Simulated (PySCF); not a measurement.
# CH8SSeSi2: core binding energies at several levels of theory

How much do the core binding energies of CH8SSeSi2 (`[SiH3]SC[SiH2][SeH]`) depend on the level of theory, and what does each level cost?

Computed with PySCF 2.14.0, with density-fitted response routines of our own, on a single molecule in the gas phase. Atoms are numbered from 0 throughout.

### 1 The molecule as given

13 atoms, charge 0, multiplicity 1; geometry from: GFN2-xTB. The atoms were then displaced at random by about 0.01 Å, so the start is not that level's minimum.

Bonds of the start (Å): Si0–S1 2.15, S1–C2 1.84, C2–Si3 1.85, Si3–Se4 2.32, Si0–H5 1.47, Si0–H6 1.48, Si0–H7 1.43, C2–H8 1.12, C2–H9 1.08, Si3–H10 1.47, Si3–H11 1.45, Se4–H12 1.44.

### 2 Optimising the geometry at PBE0-D3(BJ)/def2-SVP

The job: settings as JSON, then the geometry in Å.

```
{"job": {"xc": "PBE0", "basis": "def2-SVP", "d3": "d3bj", "grid": 1, "shake": 0.01, "kind": "geom"}, "charge": 0, "multiplicity": 1}
Si     2.758120     0.279410     0.257680
S      1.139420    -1.081680    -0.138620
C     -0.299250     0.066330    -0.122450
Si    -1.825240    -0.982210    -0.165880
Se    -3.633400     0.457300    -0.016470
H      2.418550     0.972840     1.512360
H      2.773410     1.274610    -0.834630
H      3.928400    -0.534500     0.307930
H     -0.221630     0.674350     0.811970
H     -0.198110     0.725280    -0.966630
H     -1.947870    -1.856780     1.013900
H     -1.949060    -1.704400    -1.421150
H     -2.937520     1.692570    -0.248350
```

Launch:

```console
$ OMP_NUM_THREADS=1 python probes_run.py task.json out
```

This one command runs all jobs of the session in turn.

The log of the run:

```text
step   0  E = -3420.34122016  max force = 0.032297
step   1  E = -3420.34864554  max force = 0.007127
step   2  E = -3420.34936076  max force = 0.003195
step   3  E = -3420.34967969  max force = 0.002112
step   4  E = -3420.35024972  max force = 0.005993
step   5  E = -3420.35079431  max force = 0.010053
step   6  E = -3420.35129584  max force = 0.007132
step   7  E = -3420.35171877  max force = 0.000642
step   8  E = -3420.35171941  max force = 0.000407
optimisation converged
```

It took 82 s on 1 thread of Intel Xeon Platinum 8488C, shared host; peak memory 0.59 GiB.

The steps of the relaxation:

```csv
step,energy from step 0 (eV),largest force component (eV/Å)
0,0.0000,1.6608
1,-0.2021,0.3665
2,-0.2215,0.1643
3,-0.2302,0.1086
4,-0.2457,0.3082
5,-0.2605,0.5169
6,-0.2742,0.3667
7,-0.2857,0.0330
8,-0.2857,0.0209
```

Close pairs (by a distance rule), those that changed most:

```csv
bond,before (Å),after (Å),change (Å)
Si0–H7,1.426,1.491,+0.065
C2–Si3,1.852,1.890,+0.038
Si3–H11,1.453,1.491,+0.038
Se4–H12,1.437,1.472,+0.036
Si3–Se4,2.316,2.284,-0.032
C2–H9,1.076,1.103,+0.027
Si0–H5,1.473,1.495,+0.022
Si0–H6,1.478,1.495,+0.017
```

The final coordinates are the input of the step that follows.

```csv
at the end point,value
point group (found at 0.08 Å tolerance),C1
"rotational constants (GHz, main isotopes)","5.623, 0.413, 0.391"
dipole moment (D),1.51
```

### 3 Core holes by ΔSCF: SCAN, X2C

The job: settings as JSON, then the geometry in Å.

```
{"job": {"kind": "xps"}, "charge": 0, "multiplicity": 1}
Si     2.343832    -0.064909    -0.083548
S      0.768897    -1.486153    -0.375563
C     -0.675530    -0.399439    -0.097011
Si    -2.254709    -1.415481    -0.309562
Se    -4.113248    -0.141778     0.065409
H      2.290504     0.519672     1.291261
H      2.248153     1.051746    -1.073352
H      3.618276    -0.814387    -0.276298
H     -0.658477     0.032029     0.916919
H     -0.682515     0.430371    -0.823560
H     -2.310770    -2.492657     0.718137
H     -2.277683    -1.999529    -1.681447
H     -3.899220     0.670519    -1.143652
```

Level: delta-SCF UKS SCAN, pcX-2 on the ionised atom, pcseg-1 elsewhere, spin-free X2C.

The log of the run:

```text
ground state, core basis on atom 0 (Si), 177 functions
  cycle   1  E = -3445.67876696  |g| = 3.62e-01
  cycle   2  E = -3445.65799478  |g| = 4.42e-01
  cycle   3  E = -3445.71849527  |g| = 5.94e-02
  cycle   4  E = -3445.71941637  |g| = 3.17e-02
  cycle   5  E = -3445.71971464  |g| = 8.75e-03
  cycle   6  E = -3445.71974562  |g| = 2.09e-03
  cycle   7  E = -3445.71974678  |g| = 7.10e-04
  cycle   8  E = -3445.71974418  |g| = 2.77e-04
  E(ground) = -3445.76704072 Eh
hole in Si 1s of atom 0
  cycle   1  E = -3376.77101438  |g| = 4.35e+00
  cycle   2  E = -3372.90547157  |g| = 3.08e+00
  cycle   3  E = -3349.37669032  |g| = 3.79e+00
  cycle   4  E = -3377.50552598  |g| = 6.72e-01
  cycle   5  E = -3377.23963503  |g| = 9.16e-01
  cycle   6  E = -3377.82125763  |g| = 1.43e-01
  cycle   7  E = -3377.82765612  |g| = 1.13e-01
  cycle   8  E = -3377.83667734  |g| = 2.69e-02
  cycle   9  E = -3377.83711459  |g| = 1.08e-02
  cycle  10  E = -3377.83717551  |g| = 3.32e-03
  cycle  11  E = -3377.83718266  |g| = 7.24e-04
  cycle  12  E = -3377.83718388  |g| = 2.22e-04
  E(ion) = -3377.89328535 Eh   <S^2> = 0.7527   hole on atom = 1.000   binding energy = 1846.939 eV
hole in Si 2p of atom 0
  cycle   1  E = -3441.42972495  |g| = 1.23e+00
  cycle   2  E = -3439.17418404  |g| = 1.86e+00
  cycle   3  E = -3441.45142493  |g| = 6.10e-01
  cycle   4  E = -3441.75352256  |g| = 1.14e-01
  cycle   5  E = -3441.75686151  |g| = 8.79e-02
  cycle   6  E = -3441.76116671  |g| = 3.31e-02
  cycle   7  E = -3441.76178366  |g| = 7.97e-03
  cycle   8  E = -3441.76182604  |g| = 2.81e-03
  cycle   9  E = -3441.76182935  |g| = 1.15e-03
  cycle  10  E = -3441.76183310  |g| = 4.63e-04
  E(ion) = -3441.82088275 Eh   <S^2> = 0.7530   hole on atom = 1.002   binding energy = 107.380 eV
  2p3/2 = 107.140 eV   2p1/2 = 107.764 eV
ground state, core basis on atom 1 (S), 177 functions
  cycle   1  E = -3445.77363435  |g| = 4.06e-01
  cycle   2  E = -3445.77348524  |g| = 4.59e-02
  cycle   3  E = -3445.77281545  |g| = 6.58e-02
  cycle   4  E = -3445.77409818  |g| = 7.05e-03
  cycle   5  E = -3445.77410446  |g| = 3.77e-03
  cycle   6  E = -3445.77410766  |g| = 4.88e-04
  E(ground) = -3445.84886883 Eh
hole in S 1s of atom 1
  cycle   1  E = -3353.53456386  |g| = 5.08e+00
  cycle   2  E = -3351.85706477  |g| = 2.66e+00
  cycle   3  E = -3341.76056675  |g| = 3.31e+00
  cycle   4  E = -3354.68241844  |g| = 3.68e-01
  cycle   5  E = -3354.69375654  |g| = 3.25e-01
  cycle   6  E = -3354.76091772  |g| = 8.61e-02
  cycle   7  E = -3354.76466609  |g| = 3.18e-02
  cycle   8  E = -3354.76514048  |g| = 1.03e-02
  cycle   9  E = -3354.76521051  |g| = 2.26e-03
  cycle  10  E = -3354.76521286  |g| = 8.91e-04
  cycle  11  E = -3354.76521538  |g| = 2.59e-04
  E(ion) = -3354.83144337 Eh   <S^2> = 0.7515   hole on atom = 1.000   binding energy = 2476.710 eV
hole in S 2p of atom 1
  cycle   1  E = -3439.09493166  |g| = 1.53e+00
  cycle   2  E = -3437.18682756  |g| = 1.89e+00
  cycle   3  E = -3439.02104669  |g| = 8.46e-01
  cycle   4  E = -3439.52882489  |g| = 1.71e-01
  cycle   5  E = -3439.53228075  |g| = 1.77e-01
  cycle   6  E = -3439.54957562  |g| = 2.78e-02
  cycle   7  E = -3439.55001030  |g| = 9.53e-03
  cycle   8  E = -3439.55006747  |g| = 3.32e-03
  cycle   9  E = -3439.55007739  |g| = 1.07e-03
  cycle  10  E = -3439.55007879  |g| = 5.06e-04
  cycle  11  E = -3439.55008030  |g| = 2.74e-04
  E(ion) = -3439.63182064 Eh   <S^2> = 0.7534   hole on atom = 1.001   binding energy = 169.174 eV
  2p3/2 = 168.933 eV   2p1/2 = 170.183 eV
ground state, core basis on atom 2 (C), 166 functions
  cycle   1  E = -3445.62720056  |g| = 6.32e-02
  cycle   2  E = -3445.62680491  |g| = 4.71e-02
  cycle   3  E = -3445.62723944  |g| = 2.78e-02
  cycle   4  E = -3445.62745905  |g| = 4.21e-03
  cycle   5  E = -3445.62746654  |g| = 7.50e-04
  cycle   6  E = -3445.62746724  |g| = 1.00e-04
  E(ground) = -3445.71584705 Eh
hole in C 1s of atom 2
  cycle   1  E = -3434.33939054  |g| = 1.51e+00
  cycle   2  E = -3431.67635493  |g| = 2.42e+00
  cycle   3  E = -3432.59113859  |g| = 1.26e+00
  cycle   4  E = -3433.67368406  |g| = 1.04e+00
  cycle   5  E = -3434.91787308  |g| = 1.55e-01
  cycle   6  E = -3434.92307115  |g| = 1.28e-01
  cycle   7  E = -3434.93352483  |g| = 2.95e-02
  cycle   8  E = -3434.93418235  |g| = 1.27e-02
  cycle   9  E = -3434.93425984  |g| = 8.54e-03
  cycle  10  E = -3434.93432554  |g| = 2.82e-03
  cycle  11  E = -3434.93433198  |g| = 1.09e-03
  cycle  12  E = -3434.93433313  |g| = 4.68e-04
  E(ion) = -3435.02296060 Eh   <S^2> = 0.7766   hole on atom = 1.000   binding energy = 290.968 eV
ground state, core basis on atom 3 (Si), 177 functions
  cycle   1  E = -3445.72183891  |g| = 2.87e-01
  cycle   2  E = -3445.72181131  |g| = 4.03e-02
  cycle   3  E = -3445.72151165  |g| = 4.47e-02
  cycle   4  E = -3445.72199189  |g| = 1.24e-02
  cycle   5  E = -3445.72203413  |g| = 1.30e-03
  cycle   6  E = -3445.72203552  |g| = 2.05e-04
  E(ground) = -3445.76829030 Eh
hole in Si 1s of atom 3
  cycle   1  E = -3376.76769632  |g| = 4.35e+00
  cycle   2  E = -3375.16672679  |g| = 2.60e+00
  cycle   3  E = -3373.16260614  |g| = 2.15e+00
  cycle   4  E = -3377.65637238  |g| = 4.90e-01
  cycle   5  E = -3377.68733986  |g| = 4.50e-01
  cycle   6  E = -3377.83317044  |g| = 1.00e-01
  cycle   7  E = -3377.83980433  |g| = 3.97e-02
  cycle   8  E = -3377.84068150  |g| = 1.70e-02
  cycle   9  E = -3377.84084240  |g| = 5.08e-03
  cycle  10  E = -3377.84085519  |g| = 1.94e-03
  cycle  11  E = -3377.84085834  |g| = 3.61e-04
  E(ion) = -3377.89562004 Eh   <S^2> = 0.7528   hole on atom = 1.000   binding energy = 1846.909 eV
hole in Si 2p of atom 3
  cycle   1  E = -3441.42680728  |g| = 1.24e+00
  cycle   2  E = -3440.47119401  |g| = 1.55e+00
  cycle   3  E = -3441.58563020  |g| = 4.93e-01
  cycle   4  E = -3441.75390204  |g| = 1.32e-01
  cycle   5  E = -3441.76053861  |g| = 8.94e-02
  cycle   6  E = -3441.76516496  |g| = 2.28e-02
  cycle   7  E = -3441.76547448  |g| = 5.54e-03
  cycle   8  E = -3441.76549640  |g| = 2.37e-03
  cycle   9  E = -3441.76549982  |g| = 8.88e-04
  cycle  10  E = -3441.76550302  |g| = 4.06e-04
  E(ion) = -3441.82336358 Eh   <S^2> = 0.7532   hole on atom = 1.003   binding energy = 107.347 eV
  2p3/2 = 107.101 eV   2p1/2 = 107.725 eV
```

Run time: 44 s. Hardware: 1 thread of Intel Xeon Platinum 8488C, shared host; peak memory 0.61 GiB.

The holes in one table. −ε is the ground-state orbital energy:

```csv
hole,stands for,environment,ΔSCF (eV; 2p as the shell's mean),−ε (eV),⟨S²⟩
Si1s on Si0,Si0,"silicon bonded to S, 3 H",1846.94,1794.0,0.753
Si2p on Si0,Si0,"silicon bonded to S, 3 H",107.35,96.8,0.753
S1s on S1,S1,"sulfur bonded to C, Si",2476.71,2415.0,0.752
S2p on S1,S1,"sulfur bonded to C, Si",169.35,158.1,0.753
C1s on C2,C2,sp3 CH2 bonded to S and Si,290.97,274.8,0.777
Si1s on Si3,Si3,"silicon bonded to C, Se, 2 H",1846.91,1794.1,0.753
Si2p on Si3,Si3,"silicon bonded to C, Se, 2 H",107.31,96.9,0.753
```

With the spin-orbit splitting: Si0 2p3/2 107.14, 2p1/2 107.76 eV; S1 2p3/2 168.93, 2p1/2 170.18 eV; Si3 2p3/2 107.10, 2p1/2 107.73 eV. The table gives each 2p level as the mean over the whole 2p shell (two parts 2p3/2, one part 2p1/2), which differs a little from the single hole in the log.

### 4 Core holes by ΔSCF: B3LYP, X2C

Settings changed since step 3:

```diff
@@ -1,2 +1,2 @@
-{"job": {"kind": "xps"}, "charge": 0, "multiplicity": 1}
+{"job": {"kind": "xps", "xc": "B3LYP"}, "charge": 0, "multiplicity": 1}
 Si     2.343832    -0.064909    -0.083548
```

With the program's defaults for keys left out, this is: delta-SCF UKS B3LYP, pcX-2 on the ionised atom, pcseg-1 elsewhere, spin-free X2C.

The log of the run:

```text
ground state, core basis on atom 0 (Si), 177 functions
  cycle   1  E = -3445.65738237  |g| = 3.09e-01
  cycle   2  E = -3445.65541180  |g| = 3.21e-01
  cycle   3  E = -3445.68816214  |g| = 3.22e-02
  cycle   4  E = -3445.68841962  |g| = 1.63e-02
  cycle   5  E = -3445.68848960  |g| = 5.56e-03
  cycle   6  E = -3445.68850141  |g| = 8.93e-04
  cycle   7  E = -3445.68850081  |g| = 2.30e-04
  E(ground) = -3445.69192510 Eh
hole in Si 1s of atom 0
  cycle   1  E = -3376.77776389  |g| = 4.39e+00
  cycle   2  E = -3375.08950610  |g| = 2.52e+00
  cycle   3  E = -3367.89233758  |g| = 2.73e+00
  cycle   4  E = -3377.78158321  |g| = 3.59e-01
  cycle   5  E = -3377.83689575  |g| = 2.02e-01
  cycle   6  E = -3377.86258419  |g| = 5.46e-02
  cycle   7  E = -3377.86468104  |g| = 1.76e-02
  cycle   8  E = -3377.86483263  |g| = 6.43e-03
  cycle   9  E = -3377.86485678  |g| = 1.61e-03
  cycle  10  E = -3377.86485865  |g| = 3.89e-04
  E(ion) = -3377.86824348 Eh   <S^2> = 0.7520   hole on atom = 1.000   binding energy = 1845.576 eV
hole in Si 2p of atom 0
  cycle   1  E = -3441.40652142  |g| = 1.22e+00
  cycle   2  E = -3439.72160022  |g| = 1.58e+00
  cycle   3  E = -3441.47147178  |g| = 5.68e-01
  cycle   4  E = -3441.73155826  |g| = 1.04e-01
  cycle   5  E = -3441.74165030  |g| = 6.32e-02
  cycle   6  E = -3441.74366988  |g| = 2.53e-02
  cycle   7  E = -3441.74401989  |g| = 6.06e-03
  cycle   8  E = -3441.74403968  |g| = 1.79e-03
  cycle   9  E = -3441.74404225  |g| = 6.66e-04
  cycle  10  E = -3441.74404361  |g| = 2.22e-04
  E(ion) = -3441.74749561 Eh   <S^2> = 0.7533   hole on atom = 1.002   binding energy = 107.333 eV
  2p3/2 = 107.090 eV   2p1/2 = 107.710 eV
ground state, core basis on atom 1 (S), 177 functions
  cycle   1  E = -3445.75774295  |g| = 2.23e-01
  cycle   2  E = -3445.75785073  |g| = 4.10e-02
  cycle   3  E = -3445.75789967  |g| = 2.79e-02
  cycle   4  E = -3445.75807055  |g| = 5.47e-03
  cycle   5  E = -3445.75807825  |g| = 1.66e-03
  cycle   6  E = -3445.75807735  |g| = 1.77e-04
  E(ground) = -3445.76142337 Eh
hole in S 1s of atom 1
  cycle   1  E = -3353.60149285  |g| = 5.14e+00
  cycle   2  E = -3352.24175408  |g| = 2.60e+00
  cycle   3  E = -3344.44118998  |g| = 2.92e+00
  cycle   4  E = -3354.78045829  |g| = 2.39e-01
  cycle   5  E = -3354.77183715  |g| = 2.79e-01
  cycle   6  E = -3354.81835233  |g| = 4.05e-02
  cycle   7  E = -3354.81915418  |g| = 1.51e-02
  cycle   8  E = -3354.81929333  |g| = 3.23e-03
  cycle   9  E = -3354.81929898  |g| = 1.15e-03
  cycle  10  E = -3354.81930015  |g| = 2.62e-04
  E(ion) = -3354.82260350 Eh   <S^2> = 0.7516   hole on atom = 1.000   binding energy = 2474.571 eV
hole in S 2p of atom 1
  cycle   1  E = -3439.10803475  |g| = 1.53e+00
  cycle   2  E = -3437.48142679  |g| = 1.79e+00
  cycle   3  E = -3439.15198702  |g| = 7.39e-01
  cycle   4  E = -3439.53274818  |g| = 1.52e-01
  cycle   5  E = -3439.54078185  |g| = 1.40e-01
  cycle   6  E = -3439.55113404  |g| = 1.73e-02
  cycle   7  E = -3439.55129112  |g| = 5.65e-03
  cycle   8  E = -3439.55131477  |g| = 1.22e-03
  cycle   9  E = -3439.55131492  |g| = 3.44e-04
  E(ion) = -3439.55457273 Eh   <S^2> = 0.7519   hole on atom = 1.001   binding energy = 168.897 eV
  2p3/2 = 168.603 eV   2p1/2 = 169.834 eV
ground state, core basis on atom 2 (C), 166 functions
  cycle   1  E = -3445.62305498  |g| = 4.27e-02
  cycle   2  E = -3445.62298545  |g| = 2.23e-02
  cycle   3  E = -3445.62302204  |g| = 1.93e-02
  cycle   4  E = -3445.62312633  |g| = 1.81e-03
  cycle   5  E = -3445.62312668  |g| = 2.36e-04
  E(ground) = -3445.62637263 Eh
hole in C 1s of atom 2
  cycle   1  E = -3434.34482246  |g| = 1.52e+00
  cycle   2  E = -3433.25560626  |g| = 2.06e+00
  cycle   3  E = -3434.86414156  |g| = 3.54e-01
  cycle   4  E = -3434.91454361  |g| = 1.59e-01
  cycle   5  E = -3434.93046229  |g| = 4.09e-02
  cycle   6  E = -3434.93149808  |g| = 6.96e-03
  cycle   7  E = -3434.93153283  |g| = 2.02e-03
  cycle   8  E = -3434.93153786  |g| = 8.68e-04
  cycle   9  E = -3434.93153995  |g| = 4.34e-04
  E(ion) = -3434.93468211 Eh   <S^2> = 0.7628   hole on atom = 1.000   binding energy = 290.936 eV
ground state, core basis on atom 3 (Si), 177 functions
  cycle   1  E = -3445.68985112  |g| = 1.65e-01
  cycle   2  E = -3445.68991430  |g| = 3.89e-02
  cycle   3  E = -3445.68995201  |g| = 2.60e-02
  cycle   4  E = -3445.69008034  |g| = 6.23e-03
  cycle   5  E = -3445.69008804  |g| = 1.06e-03
  cycle   6  E = -3445.69009085  |g| = 1.10e-04
  E(ground) = -3445.69316834 Eh
hole in Si 1s of atom 3
  cycle   1  E = -3376.77547957  |g| = 4.39e+00
  cycle   2  E = -3376.70583066  |g| = 2.20e+00
  cycle   3  E = -3377.32289779  |g| = 8.85e-01
  cycle   4  E = -3377.78531586  |g| = 3.46e-01
  cycle   5  E = -3377.86350977  |g| = 9.84e-02
  cycle   6  E = -3377.86790972  |g| = 4.43e-02
  cycle   7  E = -3377.86895192  |g| = 7.63e-03
  cycle   8  E = -3377.86898949  |g| = 2.15e-03
  cycle   9  E = -3377.86899235  |g| = 4.07e-04
  E(ion) = -3377.87203085 Eh   <S^2> = 0.7520   hole on atom = 1.000   binding energy = 1845.507 eV
hole in Si 2p of atom 3
  cycle   1  E = -3441.40442784  |g| = 1.23e+00
  cycle   2  E = -3441.14949258  |g| = 1.20e+00
  cycle   3  E = -3441.67677393  |g| = 3.12e-01
  cycle   4  E = -3441.74245846  |g| = 9.12e-02
  cycle   5  E = -3441.74707786  |g| = 4.09e-02
  cycle   6  E = -3441.74799623  |g| = 7.25e-03
  cycle   7  E = -3441.74802356  |g| = 1.55e-03
  cycle   8  E = -3441.74802582  |g| = 6.91e-04
  cycle   9  E = -3441.74802640  |g| = 1.66e-04
  E(ion) = -3441.75103498 Eh   <S^2> = 0.7533   hole on atom = 1.002   binding energy = 107.271 eV
  2p3/2 = 107.019 eV   2p1/2 = 107.640 eV
```

Wall time 73 s (1 thread of Intel Xeon Platinum 8488C, shared host); peak memory 0.81 GiB.

The holes in one table. −ε is the ground-state orbital energy:

```csv
hole,stands for,environment,ΔSCF (eV; 2p as the shell's mean),−ε (eV),⟨S²⟩
Si1s on Si0,Si0,"silicon bonded to S, 3 H",1845.58,1803.5,0.752
Si2p on Si0,Si0,"silicon bonded to S, 3 H",107.30,99.4,0.753
S1s on S1,S1,"sulfur bonded to C, Si",2474.57,2425.1,0.752
S2p on S1,S1,"sulfur bonded to C, Si",169.01,160.3,0.752
C1s on C2,C2,sp3 CH2 bonded to S and Si,290.94,278.0,0.763
Si1s on Si3,Si3,"silicon bonded to C, Se, 2 H",1845.51,1803.6,0.752
Si2p on Si3,Si3,"silicon bonded to C, Se, 2 H",107.23,99.5,0.753
```

With the spin-orbit splitting: Si0 2p3/2 107.09, 2p1/2 107.71 eV; S1 2p3/2 168.60, 2p1/2 169.83 eV; Si3 2p3/2 107.02, 2p1/2 107.64 eV. The table gives each 2p level as the mean over the whole 2p shell (two parts 2p3/2, one part 2p1/2), which differs a little from the single hole in the log.

(Part 1 of 4 ends here.)
